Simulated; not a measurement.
**BFH5SbSi: molecular dynamics**

Purpose: to follow the molecule's vibrations and see whether its bonds hold. The start is relaxed first. Runs: 250 steps of 0.5 fs under a Nosé-Hoover thermostat at 300 K; 40 steps of 4 fs under a Langevin thermostat at 100 K. SMILES of the start: F[BH][SbH][SiH3].

Program: an electronic-structure code. Level of theory: RKS revPBE-D4/def2-SVP. These are calculated values, not measurements.

### Step 1. Starting point

Bond lengths: F1–B2 1.467 Å, B2–Sb3 2.240 Å, Sb3–Si4 2.599 Å, B2–H5 1.166 Å, Sb3–H6 1.793 Å, Si4–H7 1.454 Å, Si4–H8 1.476 Å, Si4–H9 1.396 Å. Angles: F1–B2–Sb3 119.8°, F1–B2–H5 119.9°, Sb3–B2–H5 119.7°, B2–Sb3–Si4 91.0°, B2–Sb3–H6 91.6°, Si4–Sb3–H6 90.5°, Sb3–Si4–H7 109.0°, Sb3–Si4–H8 106.4°, Sb3–Si4–H9 108.7°, H7–Si4–H8 109.5°, H7–Si4–H9 112.1°, H8–Si4–H9 111.0°.

As a file:

```xyz
9

F    -1.9442   -1.2209    1.3064
B    -1.4868    0.1675    1.1776
Sb   -0.9379    0.9751   -0.8382
Si    1.1696   -0.5432   -0.9234
H    -1.2565    0.7942    2.1334
H     0.0258    2.2962   -0.1018
H     1.8410   -0.4932    0.3656
H     0.6841   -1.9147   -1.1734
H     1.9934   -0.1073   -1.9632
```

### Step 2. Preparing the start

input.yaml

```yaml
crystal:
  periodic: [false, false, false]
  atoms:
    - { symbol: F, position_ang: [-1.9442, -1.2209, 1.3064] }
    - { symbol: B, position_ang: [-1.4868, 0.1675, 1.1776] }
    - { symbol: Sb, position_ang: [-0.9379, 0.9751, -0.8382] }
    - { symbol: Si, position_ang: [1.1696, -0.5432, -0.9234] }
    - { symbol: H, position_ang: [-1.2565, 0.7942, 2.1334] }
    - { symbol: H, position_ang: [0.0258, 2.2962, -0.1018] }
    - { symbol: H, position_ang: [1.841, -0.4932, 0.3656] }
    - { symbol: H, position_ang: [0.6841, -1.9147, -1.1734] }
    - { symbol: H, position_ang: [1.9934, -0.1073, -1.9632] }
basis:
  gaussian: { orbitals: def2-SVP }
hamiltonian:
  xc: revpbe
  dispersion: d4
relax:
  f_tol: 0.02
  max_steps: 40
scf:
  lower_state_search: "off"
```

Started as:

```console
dft run input.yaml --threads 2 --pin off --max-ram 3072MiB --backend cpu --events-out ev --progress --plain --runs-dir out
```

Output, shortened:

```text
Warning: RAYON_NUM_THREADS=2 ignored (pool sized by the plan → 2); use --threads N
[...]
Functional definition: revPBE
[...]
1104 factors; their error is unknown
[...]
mean field -17883.47139797 eV, -657.2054520230 hartree, gradient 5.1e-6 eV, S^2 0.000000; 0 other end points of the search recorded, 0 dependent functions left out
[...]
reference -17883.47144337 eV, -657.2054536915 hartree; 28, 28 occupied and 69, 69 virtual orbitals, 1104 factors
relax step   1: F+E_penalty+E_count = -17884.00895846 eV  Δ(F+E_penalty+E_count) = +0.000e0 eV  max|allowed force component| = 3.931e0 eV/Å  Δτ_max = 0.0000 Å  (17 SCF iters, accepted)
[...]
relax step   6: F+E_penalty+E_count = -17884.54344149 eV  Δ(F+E_penalty+E_count) = -2.737e-3 eV  max|allowed force component| = 4.711e-2 eV/Å  Δτ_max = 0.0658 Å  (19 SCF iters, accepted)
[...]
relax step   7: F+E_penalty+E_count = -17884.54468678 eV  Δ(F+E_penalty+E_count) = -1.245e-3 eV  max|allowed force component| = 1.323e-2 eV/Å  Δτ_max = 0.0184 Å  (19 SCF iters, accepted)
Total energy: -17884.54473318 eV, -657.2448963645 hartree
Atom 0 at    -1.773926    -1.133720     1.287876 Å, force     0.006602    -0.001966    -0.003814 eV/Å
Atom 1 at    -1.407666     0.147877     1.191351 Å, force     0.004516     0.006502    -0.001502 eV/Å
Atom 2 at    -0.975308     1.004683    -0.870074 Å, force    -0.013230     0.000409    -0.004564 eV/Å
Atom 3 at     1.111684    -0.552341    -0.897170 Å, force     0.000897     0.001205    -0.002374 eV/Å
Atom 4 at    -1.351906     0.799637     2.223803 Å, force    -0.002998     0.000774     0.001235 eV/Å
Atom 5 at    -0.059742     2.304072    -0.178320 Å, force     0.004229    -0.003432     0.006142 eV/Å
Atom 6 at     1.833329    -0.598380     0.423503 Å, force     0.000620     0.000916     0.000342 eV/Å
Atom 7 at     0.641194    -1.938930    -1.241757 Å, force    -0.004652    -0.005657     0.002325 eV/Å
Atom 8 at     2.070842    -0.079199    -1.956211 Å, force     0.004015     0.001250     0.002210 eV/Å
Dipole moment:    -0.006379     0.067261    -0.001475 e Å
Checks for a lower state left out: stability, starts, cluster_reference, orbital_swaps, neighbouring_geometries, increment
```

It took 17 s on 2 threads of Arm Neoverse N1, shared host; peak memory 0.14 GiB.

Step by step:

```
step  energy from step 1 (eV)  largest force component (eV/Å)
   1                   0.0000                          3.9307
   2                  -0.2640                          2.3811
   3                  -0.4263                          1.5431
   4                  -0.5114                          0.2631
   5                  -0.5317                          0.1398
   6                  -0.5345                          0.0471
   7                  -0.5357                          0.0132
```

Step 1 is the start.

After: Bond lengths: F1–B2 1.336 Å, B2–Sb3 2.274 Å, Sb3–Si4 2.604 Å, B2–H5 1.222 Å, Sb3–H6 1.734 Å, Si4–H7 1.506 Å, Si4–H8 1.504 Å, Si4–H9 1.505 Å. Angles: F1–B2–Sb3 118.6°, F1–B2–H5 117.6°, Sb3–B2–H5 123.8°, B2–Sb3–Si4 86.4°, B2–Sb3–H6 91.2°, Si4–Sb3–H6 91.7°, Sb3–Si4–H7 113.2°, Sb3–Si4–H8 107.6°, Sb3–Si4–H9 109.3°, H7–Si4–H8 108.8°, H7–Si4–H9 108.7°, H8–Si4–H9 109.1°.

### Step 3. Run 1

250 steps of 0.5 fs under a Nosé-Hoover thermostat at 300 K, from the relaxed start.

input.yaml

```yaml
crystal:
  periodic: [false, false, false]
  atoms:
    - { symbol: F, position_ang: [-1.773926, -1.13372, 1.287876] }
    - { symbol: B, position_ang: [-1.407666, 0.147877, 1.191351] }
    - { symbol: Sb, position_ang: [-0.975308, 1.004683, -0.870074] }
    - { symbol: Si, position_ang: [1.111684, -0.552341, -0.89717] }
    - { symbol: H, position_ang: [-1.351906, 0.799637, 2.223803] }
    - { symbol: H, position_ang: [-0.059742, 2.304072, -0.17832] }
    - { symbol: H, position_ang: [1.833329, -0.59838, 0.423503] }
    - { symbol: H, position_ang: [0.641194, -1.93893, -1.241757] }
    - { symbol: H, position_ang: [2.070842, -0.079199, -1.956211] }
basis:
  gaussian: { orbitals: def2-SVP }
hamiltonian:
  xc: revpbe
  dispersion: d4
md:
  timestep: 0.5
  n_steps: 250
  ensemble: nvt_nose_hoover
  temperature: 300.0
  initial_velocities: maxwell_boltzmann
  seed: 974550
  nose_hoover: { tau: 20.0, chain_length: 1 }
scf:
  lower_state_search: "off"
```

Started as:

```console
dft run input.yaml --threads 2 --pin off --max-ram 3072MiB --backend cpu --events-out ev --progress --plain --runs-dir out
```

Output, shortened:

```text
Warning: RAYON_NUM_THREADS=2 ignored (pool sized by the plan → 2); use --threads N
[...]
Functional definition: revPBE
[...]
1104 factors; their error is unknown
[...]
mean field -17884.00253607 eV, -657.2249709882 hartree, gradient 3.1e-6 eV, S^2 0.000000; 0 other end points of the search recorded, 0 dependent functions left out
[...]
reference -17884.00258273 eV, -657.2249727029 hartree; 28, 28 occupied and 69, 69 virtual orbitals, 1104 factors
md step     0: t =     0.00 fs  T =   300.0 K  F+E_penalty+E_count = -17884.54470283 eV  E_kin = 0.271446 eV  conserved = -17884.27325684 eV  (16 SCF iters)
[...]
md step    17: t =     8.50 fs  T =   171.1 K  F+E_penalty+E_count = -17884.42030424 eV  E_kin = 0.154771 eV  conserved = -17884.27295513 eV  (21 SCF iters, 3 dispersion substeps)
[...]
md step    34: t =    17.00 fs  T =   175.9 K  F+E_penalty+E_count = -17884.39414544 eV  E_kin = 0.159129 eV  conserved = -17884.27240361 eV  (21 SCF iters, 3 dispersion substeps)
[...]
md step    51: t =    25.50 fs  T =   216.2 K  F+E_penalty+E_count = -17884.36372845 eV  E_kin = 0.195577 eV  conserved = -17884.27257692 eV  (20 SCF iters, 3 dispersion substeps)
[...]
md step    68: t =    34.00 fs  T =   319.6 K  F+E_penalty+E_count = -17884.36416003 eV  E_kin = 0.289201 eV  conserved = -17884.27262016 eV  (22 SCF iters, 3 dispersion substeps)
md step    69: t =    34.50 fs  T =   323.8 K  F+E_penalty+E_count = -17884.35987543 eV  E_kin = 0.292956 eV  conserved = -17884.27264010 eV  (22 SCF iters, 3 dispersion substeps)
```

### Step 4. The log goes on: dynamics from the start

Output, continued, shortened:

```text
md step    70: t =    35.00 fs  T =   321.8 K  F+E_penalty+E_count = -17884.34993930 eV  E_kin = 0.291161 eV  conserved = -17884.27255909 eV  (22 SCF iters, 3 dispersion substeps)
[...]
md step    92: t =    46.00 fs  T =   366.1 K  F+E_penalty+E_count = -17884.21661292 eV  E_kin = 0.331276 eV  conserved = -17884.27215332 eV  (20 SCF iters, 3 dispersion substeps)
[...]
md step   114: t =    57.00 fs  T =   439.9 K  F+E_penalty+E_count = -17884.12221718 eV  E_kin = 0.398016 eV  conserved = -17884.27098644 eV  (20 SCF iters, 3 dispersion substeps)
[...]
md step   136: t =    68.00 fs  T =   553.8 K  F+E_penalty+E_count = -17884.18941695 eV  E_kin = 0.501059 eV  conserved = -17884.27195815 eV  (21 SCF iters, 3 dispersion substeps)
[...]
md step   158: t =    79.00 fs  T =   287.0 K  F+E_penalty+E_count = -17884.07356974 eV  E_kin = 0.259689 eV  conserved = -17884.27150227 eV  (22 SCF iters, 3 dispersion substeps)
md step   159: t =    79.50 fs  T =   279.6 K  F+E_penalty+E_count = -17884.07251692 eV  E_kin = 0.253004 eV  conserved = -17884.27189897 eV  (22 SCF iters, 3 dispersion substeps)
md step   160: t =    80.00 fs  T =   272.7 K  F+E_penalty+E_count = -17884.07166681 eV  E_kin = 0.246782 eV  conserved = -17884.27218779 eV  (22 SCF iters, 3 dispersion substeps)
```

### Step 5. The output, continued: dynamics from the start

The log, continued, shortened:

```text
md step   161: t =    80.50 fs  T =   261.5 K  F+E_penalty+E_count = -17884.06645182 eV  E_kin = 0.236591 eV  conserved = -17884.27227554 eV  (22 SCF iters, 3 dispersion substeps)
[...]
md step   180: t =    90.00 fs  T =   335.9 K  F+E_penalty+E_count = -17884.20458655 eV  E_kin = 0.303885 eV  conserved = -17884.27205203 eV  (21 SCF iters, 3 dispersion substeps)
[...]
md step   199: t =    99.50 fs  T =   205.0 K  F+E_penalty+E_count = -17884.18215552 eV  E_kin = 0.185507 eV  conserved = -17884.27178235 eV  (22 SCF iters, 3 dispersion substeps)
[...]
md step   218: t =   109.00 fs  T =   379.1 K  F+E_penalty+E_count = -17884.41233646 eV  E_kin = 0.342988 eV  conserved = -17884.27304854 eV  (21 SCF iters, 3 dispersion substeps)
[...]
Atom 0 at    -1.962571    -1.075541     1.435383 Å, force    -0.346233     0.001450    -0.320189 eV/Å
Atom 1 at    -1.237175    -0.006160     1.120595 Å, force     1.456691     0.018889     1.344866 eV/Å
Atom 2 at    -0.984761     1.000645    -0.888637 Å, force    -0.256387    -0.003866    -0.190850 eV/Å
Atom 3 at     1.177792    -0.505101    -0.888795 Å, force    -0.292729     0.092261    -0.597435 eV/Å
Atom 4 at    -0.399113     0.355008     2.044827 Å, force    -0.958471    -0.160759    -0.773016 eV/Å
Atom 5 at    -0.139986     2.198116     0.044238 Å, force     0.122119     0.009961    -0.142758 eV/Å
Atom 6 at     1.447356    -0.980056     0.497737 Å, force     0.302784    -0.048145     0.177543 eV/Å
Atom 7 at     0.994665    -1.700719    -1.809227 Å, force    -0.098331     0.162704     0.219339 eV/Å
Atom 8 at     2.257853     0.341808    -1.518927 Å, force     0.070556    -0.072495     0.282499 eV/Å
Dipole moment:     0.044807     0.041351    -0.068028 e Å
Checks for a lower state left out: stability, starts, cluster_reference, orbital_swaps, neighbouring_geometries, increment
```

Run time: 7.6 min. Hardware: 2 threads of Arm Neoverse N1, shared host; peak memory 0.13 GiB.

### Step 6. What the atoms did

One step in 18; energies are changes from step 0:

```
time (fs)  T (K)  potential energy change (meV/atom)  conserved energy change (meV/atom)
      0.0    300                                 0.0                                0.00
      9.0    150                                16.1                                0.06
     18.0    173                                17.6                                0.11
     27.0    206                                22.6                                0.09
     36.0    306                                25.0                                0.13
     45.0    304                                41.2                                0.18
     54.0    573                                28.8                                0.05
     63.0    472                                47.9                                0.18
     72.0    494                                42.2                                0.22
     81.0    244                                54.4                                0.12
     90.0    336                                37.8                                0.13
     99.0    191                                42.1                                0.18
    108.0    370                                16.7                                0.01
    117.0    254                                20.6                                0.04
    125.0    188                                24.4                                0.09
```

time (fs), T (K) and a bar:
```
      0.0        300 #############
      5.5        178 #####
     11.0         96 
     16.5        182 #####
     21.5        247 #########
     27.0        206 #######
     32.5        280 ###########
     38.0        349 ################
     43.5        265 ##########
     49.0        369 #################
     54.5        580 ##############################
     60.0        493 #########################
     65.0        385 ##################
     70.5        524 ##########################
     76.0        500 #########################
     81.5        223 ########
     87.0        293 ############
     92.5        380 ##################
     98.0        189 ######
    103.5        252 ##########
    108.5        382 ##################
    114.0        256 ##########
    119.5        141 ###
    125.0        188 ######
```

Maxima of the velocity power spectrum (cm⁻¹, relative height; resolution about 530 cm⁻¹): 800 (82), 2330 (50).

(Continued in part 2 of 2.)
